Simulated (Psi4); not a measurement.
# CCSD(T)/cc-pVDZ run of GaH2OF (SMILES [OH][GaH][F])

What is the vertical singlet–triplet gap of GaH2OF at CCSD(T)/cc-pVDZ? 

The results are computed with Psi4 1.11.

5 further runs of the same task are left out: 2 that didn't finish, 3 set aside as unsound or not needed.

**1. Starting point**

GaH2OF has 5 atoms, charge 0, and is taken as a singlet. As SMILES, `[OH][GaH][F]`. Geometry: relaxed at PBE0-D4/def2-TZVP. This is one conformer, not always the lowest.

Bond lengths: O1–Ga2 1.771 Å, Ga2–F3 1.746 Å, O1–H4 0.959 Å, Ga2–H5 1.545 Å. Angles: O1–Ga2–F3 111.1°, O1–Ga2–H5 128.8°, F3–Ga2–H5 120.0°, Ga2–O1–H4 114.5°.

**2. A single-point energy at CCSD(T)/cc-pVDZ**

File fgah2o_ase.py:

```python
import numpy as np
from ase.calculators.psi4 import Psi4
from ase import Atoms

atoms = Atoms(['O', 'Ga', 'F', 'H', 'H'], positions=[
    [-1.130400, -0.588700, -0.283800],
    [0.383700, 0.280500, 0.015600],
    [0.438300, 1.777800, -0.881200],
    [-1.210600, -1.420700, 0.187200],
    [1.569000, -0.122600, 0.920900],
])
calc = Psi4(atoms=atoms, method='ccsd(t)', basis='cc-pVDZ', memory='2200MB', num_threads=1, charge=0, multiplicity=1, label='calc', reference='rhf')
calc.psi4.set_options({'puream': True, 'e_convergence': 1e-09, 'd_convergence': 1e-08, 'scf_type': 'pk', 'num_frozen_docc': 11})
atoms.calc = calc

print(f'energy: {atoms.get_potential_energy():.6f} eV')
```

Run with:

```sh
$ python fgah2o_ase.py
```

calc.dat:

```text
[...]
  Running in c1 symmetry.
[...]
  Nuclear repulsion =  198.339104248547613
[...]
  Multiplicity = 1
[...]
  Nalpha       = 25
  Nbeta        = 25
[...]
    Number of basis functions: 65
[...]
   @RHF iter   1: -2098.27622005348758   -4.64421e+00   1.47407e-02 ADIIS/DIIS
[...]
   @RHF iter  12: -2098.75290232811722   -2.27374e-12   2.99409e-09 DIIS
[...]
    Orbital Energies [Eh]
    ---------------------
    Doubly Occupied:
       1A   -378.908163     2A    -48.253012     3A    -42.584090
       4A    -42.580657     5A    -42.580244     6A    -26.237295
       7A    -20.558476     8A     -6.461648     9A     -4.557874
      10A     -4.552552    11A     -4.551339    12A     -1.517883
      13A     -1.336095    14A     -1.260642    15A     -1.258094
      16A     -1.257051    17A     -1.252612    18A     -1.231431
      19A     -0.688982    20A     -0.626136    21A     -0.590028
      22A     -0.586939    23A     -0.556293    24A     -0.498919
      25A     -0.480408
[...]
  @RHF Final Energy: -2098.75290232811722
   => Energetics <=
    Nuclear Repulsion Energy =            198.3391042485476135
    One-Electron Energy =               -3324.2502849354432328
    Two-Electron Energy =                1027.1582783587780341
    Total Energy =                      -2098.7529023281176705
[...]
 Multipole Moments:
 ------------------------------------------------------------------------------------
     Multipole            Electronic (a.u.)      Nuclear  (a.u.)        Total (a.u.)
 ------------------------------------------------------------------------------------
 L = 1.  Multiply by 2.5417464519 to convert [e a0] to [Debye]
 Dipole X            :          2.1430167           -1.6910212            0.4519955
 Dipole Y            :          1.6278720           -2.7318160           -1.1039439
 Dipole Z            :          0.1773635            0.7562426            0.9336061
 Magnitude           :                                                    1.5147978
[...]
      * MP2 total energy                      = -2099.218268132870890
[...]
      * CCSD total energy                     = -2099.231272810412975
[...]
      * CCSD(T) total energy                  = -2099.241222312967693
```

The script printed:

```text
energy: -57123.263259 eV
```

Wall time 31 s (1 thread of Intel Xeon Platinum 8259CL at 2.50GHz (Skylake/Cascade Lake), shared host); peak memory 0.46 GiB.

**3. The triplet at the same level**

File calc.dat:

```
memory 2200 mb

molecule system {
  0 3
  O
  Ga 1 1.771341
  F 2 1.746178 1 111.14217
  H 1 0.959425 2 114.45664 3 -179.98694
  H 2 1.54499 3 120.04423 1 -179.99747
  symmetry c1
}

set {
  basis           cc-pVDZ
  reference       uhf
  puream          true
  e_convergence   1e-09
  d_convergence   1e-08
  scf_type        pk
  num_frozen_docc 11
  maxiter         100
}

e, wfn = energy('ccsd(t)', return_wfn=True)
```

Run with:

```sh
$ psi4 calc.dat calc.out -n 1
```

calc.out:

```text
[...]
  Running in c1 symmetry.
[...]
  Nuclear repulsion =  198.339106468421306
[...]
  Multiplicity = 3
[...]
  Nalpha       = 26
  Nbeta        = 24
[...]
    Number of basis functions: 65
[...]
   @UHF iter   1: -2097.88740371780932   -4.25540e+00   1.62435e-02 DIIS/ADIIS
[...]
   @UHF iter  28: -2098.53683178876281   -1.70985e-10   4.04401e-09 DIIS
[...]
   @S^2 Observed:                2.043415037E+00
[...]
    Orbital Energies [Eh]
    ---------------------
    Alpha Occupied:
       1A   -378.882299     2A    -48.228614     3A    -42.559823
       4A    -42.556618     5A    -42.555572     6A    -26.206215
       7A    -20.817229     8A     -6.438898     9A     -4.532898
      10A     -4.532623    11A     -4.527740    12A     -1.596946
      13A     -1.489760    14A     -1.240534    15A     -1.236818
      16A     -1.234816    17A     -1.229732    18A     -1.225145
      19A     -0.887790    20A     -0.846944    21A     -0.776470
      22A     -0.607122    23A     -0.575741    24A     -0.559887
      25A     -0.474214    26A     -0.183637
    Alpha Virtual:
[...]
  @UHF Final Energy: -2098.53683178876281
   => Energetics <=
    Nuclear Repulsion Energy =            198.3391064684213063
    One-Electron Energy =               -3323.1450087863040608
    Two-Electron Energy =                1026.2690705291197446
    Total Energy =                      -2098.5368317887628109
  UHF NO Occupations:
  HONO-2 :   24  A 1.9810823
  HONO-1 :   25  A 1.0000000
[...]
 Multipole Moments:
 ------------------------------------------------------------------------------------
     Multipole            Electronic (a.u.)      Nuclear  (a.u.)        Total (a.u.)
 ------------------------------------------------------------------------------------
 L = 1.  Multiply by 2.5417464519 to convert [e a0] to [Debye]
 Dipole X            :          0.0078236            0.0002558            0.0080794
 Dipole Y            :         -0.4461806            1.9566879            1.5105072
 Dipole Z            :          0.3643773           -2.6581286           -2.2937513
 Magnitude           :                                                    2.7464509
[...]
      * MP2 total energy                      = -2098.950340821523241
[...]
      * CCSD total energy                     = -2098.978140324461037
[...]
      * CCSD(T) total energy                     = -2098.986913347429436
[...]
```

Run time: 93 s. Hardware: 1 thread of Intel Xeon Platinum 8259CL at 2.50GHz (Skylake/Cascade Lake), shared host; peak memory 0.42 GiB.

**4. Outcome**

Level: CCSD(T)/cc-pVDZ, 11 core orbitals frozen.

| quantity | value |
| --- | --- |
| singlet: total energy | -2099.24122 Eh |
| singlet: HOMO energy (Hartree–Fock orbitals) | -13.07 eV |
| singlet: LUMO energy (Hartree–Fock orbitals) | 1.87 eV |
| singlet: HOMO–LUMO gap (Hartree–Fock orbitals) | 14.94 eV |
| singlet: correlation energy (11 core orbitals frozen) | -488.3 mEh |
| singlet: (T) correction | -9.95 mEh |
| singlet: T1 diagnostic | 0.014 |
| triplet: total energy | -2098.98691 Eh |
| triplet: HOMO energy (Hartree–Fock orbitals) (highest over α and β) | -5.00 eV |
| triplet: LUMO energy (Hartree–Fock orbitals) (lowest over α and β) | -1.81 eV |
| triplet: correlation energy (11 core orbitals frozen) | -450.1 mEh |
| triplet: (T) correction | -8.77 mEh |
| triplet: ⟨S²⟩ of the reference determinant | 2.043 |
| triplet: T1 diagnostic | 0.024 |
| vertical energy of the triplet above the singlet | 6.920 eV |

**Reading.** At this shape the triplet lies 6.92 eV (160 kcal/mol) above the singlet. The triples (singlet) make up 2.0 % of the correlation energy. The triples (triplet) make up 1.9 % of the correlation energy.
